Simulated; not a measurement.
**TiTlB8: a trial structure relaxed**

Where does this trial cell of TiTlB8 go when cell and atoms are let free?

Method: DFT PBE+D3(BJ), scalar-relativistic, plane waves, PAW.

## (1) The starting structure

It takes space group P-6m2 (No. 187, hexagonal). Conventional cell: a = 3.081 Å, b = 3.081 Å, c = 12.481 Å, α = 90.00°, β = 90.00°, γ = 120.00°. Ti (site symmetry -6m2) has 12 B at 2.39 Å in its first shell of neighbours. Tl (site symmetry -6m2) is surrounded by 12 B at 2.38 Å. Around B (site symmetry 3m) lie 3 B at 1.78 Å and 3 Ti at 2.39 Å. B (site symmetry 3m) is surrounded by 3 B at 1.78 Å and 3 Tl at 2.38 Å.

Coordinates:

```
Ti Tl B
1.0
     3.08094    0.00000    0.00000
    -1.54047    2.66817    0.00000
     0.00000    0.00000   12.48066
Ti Tl B
1 1 8
Direct
  0.00000 0.00000 0.00000
  0.33333 0.66667 0.50000
  0.33333 0.66667 0.87180
  0.66667 0.33333 0.87180
  0.33333 0.66667 0.12820
  0.66667 0.33333 0.12820
  0.66667 0.33333 0.37338
  0.00000 0.00000 0.37338
  0.66667 0.33333 0.62662
  0.00000 0.00000 0.62662
```

The cell is invented: two kinds of sheet stacked in turn (P-6m2, No. 187). Lengths come from tabulated atomic sizes and are only a guess.

## (2) Probe: one point on a coarse mesh

The input, input.yaml:

```yaml
crystal:
  lattice:
    - [3.08094262, 0.0, 0.0]
    - [-1.54047131, 2.66817458, 0.0]
    - [0.0, 0.0, 12.48065574]
  atoms:
    - { symbol: Ti, position: [0.0, 0.0, 0.0] }
    - { symbol: Tl, position: [0.33333333, 0.66666667, 0.5] }
    - { symbol: B, position: [0.33333333, 0.66666667, 0.87180161] }
    - { symbol: B, position: [0.66666667, 0.33333333, 0.87180161] }
    - { symbol: B, position: [0.33333333, 0.66666667, 0.12819839] }
    - { symbol: B, position: [0.66666667, 0.33333333, 0.12819839] }
    - { symbol: B, position: [0.66666667, 0.33333333, 0.37337782] }
    - { symbol: B, position: [0.0, 0.0, 0.37337782] }
    - { symbol: B, position: [0.66666667, 0.33333333, 0.62662218] }
    - { symbol: B, position: [0.0, 0.0, 0.62662218] }
basis:
  ecutwfc: 420
kpoints:
  mp_grid: { grid: [6, 6, 2] }
hamiltonian:
  xc: pbe
  dispersion: d3bj
scf:
  occupations: { method: gaussian, width: 0.1 }
  lower_state_search: "off"
output:
  forces: true
  stress: true
  eigenvalues: true
```

The run is started by

```console
$ dft run input.yaml --threads 1 --pin off --max-ram 2560MiB --backend cpu --events-out ev --progress --plain --runs-dir out
```

The program printed (excerpt; [...] marks lines left out):

```text
[...]
SCF converged after 9 iterations
Free energy (F): -15186.711821 eV
[...]
E sigma→0 (E₀):  -15186.695778 eV
Entropy (-TS):   -0.032085 eV (-3.209 meV/atom)
Fermi energy:    9.724911 eV
[...]
--- Forces (eV/Å), atoms counted from 1 ---
  atom   1  Ti     0.00000000     0.00000000     0.00000000
  atom   2  Tl     0.00000000     0.00000000    -0.00000000
  atom   3  B      0.00000000     0.00000000     0.45463016
  atom   4  B      0.00000000    -0.00000000     0.18811276
  atom   5  B      0.00000000     0.00000000    -0.45463016
  atom   6  B      0.00000000    -0.00000000    -0.18811276
  atom   7  B      0.00000000     0.00000000    -2.99685420
  atom   8  B      0.00000000    -0.00000000    -2.33054029
[...]
--- Stress (GPa, compression-positive) ---
        5.030211       0.000000      -0.000000
        0.000000       5.030211      -0.000000
       -0.000000      -0.000000      12.302179
  P = ⅓ Tr σ = 7.4542 GPa (74.542 kbar)
--- Band table (eV; the first three rows and the last of 14) ---
[...]
```

Wall time 9.3 s (1 thread of Arm Neoverse N1, shared host); peak memory 0.34 GiB.

Read-out: pressure 7.5 GPa, largest force 3.00 eV/Å, gap on this mesh none (metal). A cheap, loose relaxation comes first.

(Continued in part 2 of 4.)
